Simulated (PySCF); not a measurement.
**C5H8OSi: runs on many settings**

Which settings matter for C5H8OSi (`C#C[Si@H]1CCCO1`)?

Computed with PySCF 2.14.0, with density-fitted response routines of our own, on a single molecule, in the gas phase or a continuum. Atoms are numbered from 0 throughout.

## (1) The starting structure

15 atoms, charge 0, multiplicity 1; geometry from: GFN2-xTB.

Bonds of the start (Å): C0–C1 1.20, C1–Si2 1.85, Si2–C3 1.91, C3–C4 1.53, C4–C5 1.53, C5–O6 1.41, O6–Si2 1.64, C0–H7 1.05, Si2–H8 1.46, C3–H9 1.09, C3–H10 1.09, C4–H11 1.09, C4–H12 1.09, C5–H13 1.10, C5–H14 1.09.

## (2) J couplings: BHandHLYP/6-311G**

The job: settings as JSON, then the geometry in Å.

```
{"job": {"kind": "j", "xc": "BHandHLYP", "basis": "6-311G**", "scf": {"damp": 0.2}}, "charge": 0, "multiplicity": 1}
C      3.351024    -1.087859    -0.006689
C      2.158130    -1.052351    -0.148910
Si     0.321743    -1.022613    -0.385591
C     -0.564147    -0.211522     1.098514
C     -1.544738     0.719509     0.385818
C     -0.850044     1.198229    -0.890429
O     -0.141384     0.124330    -1.460554
H      4.395837    -1.114172     0.117459
H     -0.191914    -2.310159    -0.839634
H      0.136105     0.367476     1.702103
H     -1.082018    -0.892282     1.768818
H     -2.437240     0.156941     0.104012
H     -1.850579     1.566670     1.000934
H     -0.141614     2.002735    -0.660830
H     -1.563574     1.563056    -1.634280
```

With the program's defaults for keys left out, this is: BHandHLYP/6-311G** indirect spin-spin coupling, non-relativistic, gas phase.

Command:

```sh
$ OMP_NUM_THREADS=1 python probes_run.py task.json out
```

One launch serves the whole session: the jobs run in the order shown.

Output:

```text
damping 0.20 in the first 6 cycles
final grid: 122152 points
cycle   1  E = -559.8551199528  dE =  1.108e+00  |g| = 7.020e-01  |ddm| = 3.135e+00
cycle   2  E = -559.9082454572  dE = -5.313e-02  |g| = 5.130e-01  |ddm| = 9.966e-01
cycle   3  E = -559.9270290854  dE = -1.878e-02  |g| = 4.112e-01  |ddm| = 7.299e-01
cycle   4  E = -559.9360909995  dE = -9.062e-03  |g| = 3.292e-01  |ddm| = 5.534e-01
cycle   5  E = -559.9418252780  dE = -5.734e-03  |g| = 2.748e-01  |ddm| = 4.673e-01
cycle   6  E = -559.9310284551  dE =  1.080e-02  |g| = 3.593e-01  |ddm| = 4.826e-01
cycle   7  E = -559.9111229468  dE =  1.991e-02  |g| = 4.821e-01  |ddm| = 6.107e-01
cycle   8  E = -559.9546107851  dE = -4.349e-02  |g| = 3.910e-02  |ddm| = 3.222e-01
cycle   9  E = -559.9549484260  dE = -3.376e-04  |g| = 4.628e-03  |ddm| = 2.533e-02
cycle  10  E = -559.9549536914  dE = -5.265e-06  |g| = 6.967e-04  |ddm| = 3.261e-03
cycle  11  E = -559.9549538028  dE = -1.113e-07  |g| = 2.898e-04  |ddm| = 8.672e-04
cycle  12  E = -559.9549538261  dE = -2.328e-08  |g| = 4.206e-05  |ddm| = 3.541e-04
cycle  13  E = -559.9549538267  dE = -6.498e-10  |g| = 1.271e-05  |ddm| = 8.144e-05
converged SCF energy = -559.9549538267

Indirect spin-spin couplings (Hz)
  i      j    bonds     total        FC       PSO       DSO        SD
  0 C    1 C    1    180.195   171.926     8.184     0.085         -
  0 C    2 Si   2    -20.120   -18.349    -1.104     0.061    -0.727
  0 C    3 C    3      2.180     2.201     0.021    -0.042         -
  0 C    4 C    4      0.179     0.182     0.055    -0.058         -
  0 C    6 O    3     -1.260    -1.331     0.041     0.029         -
  0 C    7 H    1    252.823   254.575    -2.159     0.407         -
  0 C    8 H    3      5.101     4.950     0.467    -0.316         -
  0 C   12 H    5      0.320     0.355     0.172    -0.207         -
  0 C   14 H    5      0.179     0.233     0.212    -0.267         -
  1 C    2 Si   1   -111.384  -112.481     1.873    -0.130    -0.647
  1 C    3 C    2      7.100     7.151    -0.065     0.013         -
  1 C    4 C    3      0.596     0.618     0.026    -0.049         -
  1 C    5 C    3      0.911     0.914     0.034    -0.038         -
  1 C    6 O    2     -4.989    -5.079     0.089     0.001         -
  1 C    7 H    2     41.620    36.644     6.171    -1.195         -
  1 C    8 H    2     23.289    23.499    -0.054    -0.157         -
  1 C    9 H    3      1.450     1.338    -0.108     0.221         -
  1 C   10 H    3      0.758     0.822     0.095    -0.159         -
  1 C   11 H    4     -0.213    -0.104     0.186    -0.294         -
  1 C   12 H    4      0.263     0.314     0.167    -0.218         -
  1 C   14 H    4      0.404     0.477     0.231    -0.305         -
  2 Si   3 C    1    -65.309   -65.714     1.843    -0.122    -1.315
  2 Si   4 C    2      0.270     0.013     0.249    -0.021     0.029
  2 Si   5 C    2     -3.455    -3.940     0.465     0.018     0.001
  2 Si   6 O    1    -18.314   -11.874    -7.274     0.066     0.768
  2 Si   7 H    3     -5.766    -5.767    -0.240     0.252    -0.010
  2 Si   8 H    1   -251.755  -252.466     1.119    -0.408     0.000
  2 Si   9 H    2      8.621     8.459     0.224     0.018    -0.081
  2 Si  10 H    2      3.321     3.401     0.133     0.064    -0.276
  2 Si  11 H    3     -0.716    -0.903     0.113     0.026     0.048
  2 Si  12 H    3    -12.598   -12.721    -0.221     0.300     0.044
  2 Si  13 H    3      0.786     0.471     0.100     0.161     0.054
  2 Si  14 H    3    -10.956   -11.030    -0.253     0.375    -0.047
  3 C    4 C    1     37.194    37.310    -0.351     0.236         -
  3 C    5 C    2     -0.758    -0.608    -0.196     0.046         -
  3 C    6 O    2     -0.912    -1.263     0.354    -0.003         -
  3 C    7 H    4     -0.956    -0.879     0.114    -0.191         -
  3 C    8 H    2     10.119    10.409    -0.045    -0.245         -
  3 C    9 H    1    132.009   129.761     1.276     0.971         -
  3 C   10 H    1    135.834   133.623     1.288     0.923         -
  3 C   11 H    2     -3.767    -3.812     0.088    -0.044         -
  3 C   12 H    2     -4.577    -4.602     0.155    -0.130         -
  3 C   13 H    3      1.579     1.533     0.054    -0.008         -
  3 C   14 H    3      6.712     6.797     0.347    -0.432         -
  4 C    5 C    1     40.612    40.935    -0.575     0.252         -
  4 C    6 O    2      0.290    -0.078     0.381    -0.014         -
  4 C    8 H    3     -0.302    -0.179     0.088    -0.211         -
  4 C    9 H    2     -5.234    -5.245     0.062    -0.051         -
  4 C   10 H    2     -4.762    -4.783     0.111    -0.090         -
  4 C   11 H    1    132.882   131.007     0.901     0.975         -
  4 C   12 H    1    139.611   137.839     0.854     0.917         -
  4 C   13 H    2     -2.048    -1.949    -0.040    -0.059         -
  4 C   14 H    2     -2.365    -2.265     0.007    -0.107         -
  5 C    6 O    1     13.794    14.723    -0.773    -0.156         -
  5 C    8 H    3      2.695     2.914     0.208    -0.427         -
  5 C    9 H    3      0.292     0.346    -0.037    -0.017         -
  5 C   10 H    3      9.333     9.411     0.328    -0.406         -
  5 C   11 H    2     -6.721    -6.610    -0.117     0.007         -
  5 C   12 H    2     -0.089    -0.096     0.046    -0.039         -
  5 C   13 H    1    146.811   145.624     0.102     1.086         -
  5 C   14 H    1    152.835   151.741     0.060     1.034         -
  6 O    7 H    4      0.627     0.569    -0.062     0.121         -
  6 O    8 H    2    -13.074   -13.290     0.101     0.115         -
  6 O    9 H    3      0.141     0.083    -0.071     0.128         -
  6 O   10 H    3     -1.188    -1.323    -0.104     0.239         -
  6 O   11 H    3     -0.149    -0.054    -0.115     0.020         -
  6 O   12 H    3     -3.421    -3.593    -0.075     0.246         -
  6 O   13 H    2     -5.108    -4.575    -0.557     0.024         -
  6 O   14 H    2     -9.466    -8.876    -0.608     0.018         -
  7 H    8 H    4     -1.406    -1.091     0.851    -1.166         -
  7 H   10 H    5     -0.212    -0.002     0.635    -0.845         -
  7 H   11 H    6     -0.242    -0.010     0.703    -0.935         -
  7 H   12 H    6     -0.315    -0.147     0.558    -0.726         -
  7 H   14 H    6     -0.264    -0.051     0.688    -0.901         -
  8 H    9 H    3      3.363     4.304     1.234    -2.175         -
  8 H   10 H    3      0.247     0.379     0.032    -0.164         -
  8 H   12 H    4     -0.724    -0.248     1.170    -1.647         -
  8 H   13 H    4     -0.508     0.288     1.340    -2.136         -
  8 H   14 H    4     -0.628    -0.213     0.864    -1.279         -
  9 H   10 H    2    -16.965   -17.159     2.124    -1.929         -
  9 H   11 H    3     13.140    13.486     2.177    -2.522         -
  9 H   12 H    3      8.399     8.292    -0.074     0.181         -
  9 H   14 H    4     -0.853    -0.561     1.474    -1.767         -
 10 H   11 H    3      7.702     7.555    -0.135     0.281         -
 10 H   12 H    3      0.967     1.108     0.870    -1.012         -
 10 H   13 H    4     -0.836    -0.561     1.483    -1.758         -
 10 H   14 H    4      0.435     0.718     1.479    -1.762         -
 11 H   12 H    2    -13.755   -13.716     2.062    -2.101         -
 11 H   13 H    3     11.363    11.775     2.189    -2.602         -
 11 H   14 H    3      7.206     7.098    -0.138     0.245         -
 12 H   13 H    3      4.386     4.273    -0.047     0.159         -
 12 H   14 H    3      0.474     0.581     0.753    -0.861         -
 13 H   14 H    2    -11.144   -11.042     1.873    -1.974         -
```

Run time: 37 s. Hardware: 1 thread of Intel Xeon Platinum 8488C, shared host; peak memory 0.82 GiB.

This basis has no tight s functions, so the Fermi-contact terms are rough.

A choice of the couplings up to four bonds, sorted by the number of bonds; isotopes 13C, 1H, 17O, 29Si:

```tsv
pair	bonds	J (Hz)	Fermi contact (Hz)	dihedral (°)
C0–H7	1	252.8	254.6	–
Si2–H8	1	-251.8	-252.5	–
C0–C1	1	180.2	171.9	–
C5–H14	1	152.8	151.7	–
C5–H13	1	146.8	145.6	–
C4–H12	1	139.6	137.8	–
C3–H10	1	135.8	133.6	–
C4–H11	1	132.9	131.0	–
C3–H9	1	132.0	129.8	–
C1–H7	2	41.6	36.6	–
C1–H8	2	23.3	23.5	–
C0–Si2	2	-20.1	-18.3	–
H9–H10	2	-17.0	-17.2	–
H11–H12	2	-13.8	-13.7	–
O6–H8	2	-13.1	-13.3	–
H13–H14	2	-11.1	-11.0	–
C3–H8	2	10.1	10.4	–
O6–H14	2	-9.5	-8.9	–
H9–H11	3	13.1	13.5	-159
Si2–H12	3	-12.6	-12.7	-156
H11–H13	3	11.4	11.8	163
Si2–H14	3	-11.0	-11.0	-148
C5–H10	3	9.3	9.4	-157
H9–H12	3	8.4	8.3	-38
H10–H11	3	7.7	7.6	-40
H11–H14	3	7.2	7.1	42
C3–H14	3	6.7	6.8	159
H7–H8	4	-1.4	-1.1	–
```

The spin-dipole term was solved for some atoms only; pairs without it lack that part.

The response was solved for the nuclei of C, H, Si alone, so couplings that need other nuclei can be missing.

Quadrupole couplings from the field gradients of the same density:

```tsv
atom	isotope	eQq/h (MHz)	η
O6	17O	-10.3	0.39
```

## (3) Ultraviolet spectrum: KT3/def2-SVPD

Same as in step 2 but for these lines:

```diff
@@ -1,2 +1,2 @@
-{"job": {"kind": "j", "xc": "BHandHLYP", "basis": "6-311G**", "scf": {"damp": 0.2}}, "charge": 0, "multiplicity": 1}
+{"job": {"kind": "uv", "xc": "KT3", "basis": "def2-SVPD", "nstates": 1, "ntriplets": 5, "tda": false, "scf": {"guess": "atom"}}, "charge": 0, "multiplicity": 1}
 C      3.351024    -1.087859    -0.006689
```

Level: TDDFT KT3/def2-SVPD, vertical, gas phase, core orbitals frozen in the response.

Output:

```text
final grid: 122152 points
cycle   1  E = -565.6564580311  dE =  1.868e+00  |g| = 1.505e+00  |ddm| = 1.074e+01
cycle   2  E = -563.9203786542  dE =  1.736e+00  |g| = 2.983e+00  |ddm| = 1.051e+01
cycle   3  E = -566.1678377392  dE = -2.247e+00  |g| = 5.705e-01  |ddm| = 9.640e+00
cycle   4  E = -566.2268877869  dE = -5.905e-02  |g| = 3.180e-01  |ddm| = 1.360e+00
cycle   5  E = -566.2397511953  dE = -1.286e-02  |g| = 2.147e-01  |ddm| = 5.920e-01
cycle   6  E = -566.2515859348  dE = -1.183e-02  |g| = 4.894e-02  |ddm| = 2.930e-01
cycle   7  E = -566.2522239867  dE = -6.381e-04  |g| = 1.267e-02  |ddm| = 9.082e-02
cycle   8  E = -566.2522616393  dE = -3.765e-05  |g| = 3.067e-03  |ddm| = 2.469e-02
cycle   9  E = -566.2522645831  dE = -2.944e-06  |g| = 6.960e-04  |ddm| = 7.418e-03
cycle  10  E = -566.2522647221  dE = -1.390e-07  |g| = 2.060e-04  |ddm| = 2.172e-03
cycle  11  E = -566.2522647323  dE = -1.024e-08  |g| = 8.581e-05  |ddm| = 5.237e-04
cycle  12  E = -566.2522647341  dE = -1.812e-09  |g| = 1.368e-05  |ddm| = 1.487e-04
cycle  13  E = -566.2522647342  dE = -2.956e-11  |g| = 8.244e-06  |ddm| = 5.027e-05
converged SCF energy = -566.2522647342

Static polarisability (au): isotropic 84.569, principal 71.479 73.169 109.057

Singlet excitations
state   eV       nm        f      main configurations
  1   5.4615    227.0   0.01944   H->L 0.94

Triplet excitations (Tamm-Dancoff, eV): 4.8209 5.2522 5.3417 5.5305 5.7692
```

Run time: 36 s. Hardware: 1 thread of Intel Xeon Platinum 8488C, shared host; peak memory 0.62 GiB.

The orbitals next to the gap, with their largest atomic shares:

```tsv
orbital	eV	atoms
HOMO−3	-7.54	O6 35 %, C1 14 %, C0 12 %
HOMO−2	-7.18	C1 34 %, C0 33 %, O6 12 %
HOMO−1	-6.98	C1 28 %, C0 28 %, O6 13 %
HOMO	-6.58	O6 42 %, C5 10 %, C0 9 %
LUMO	-1.22	C0 27 %, C1 26 %, Si2 22 %
LUMO+1	-0.82	C0 30 %, C1 28 %, Si2 16 %
LUMO+2	-0.10	C4 14 %, Si2 10 %, H12 9 %
```

With each of the 1 states as a Gaussian band of 0.4 eV half-width at 1/e, the curve within the window shown has maxima at 227 nm (ε 790) L/(mol cm). Beyond the last state computed it falls off for lack of states. The curve at chosen wavelengths:

| nm | ε (L/mol/cm) |
| --- | --- |
| 215 | 448 |
| 217 | 538 |
| 218 | 580 |
| 220 | 658 |
| 221 | 692 |
| 223 | 745 |
| 224 | 764 |
| 226 | 785 |
| 227 | 787 |
| 229 | 774 |
| 231 | 741 |
| 232 | 717 |
| 234 | 661 |
| 235 | 628 |
| 237 | 558 |
| 238 | 522 |
| 240 | 449 |
| 242 | 378 |
| 243 | 345 |
| 245 | 282 |
| 246 | 254 |
| 248 | 203 |
| 249 | 180 |
| 251 | 140 |
| 252 | 123 |
| 254 | 93 |

Ground-state properties from the same run:

```tsv
property	computed
dipole moment (D)	1.52
polarisability (Å³)	12.53
HOMO–LUMO gap (eV)	5.37
−ε(HOMO) (eV)	6.58
```

(Part 1 of 2 ends here.)
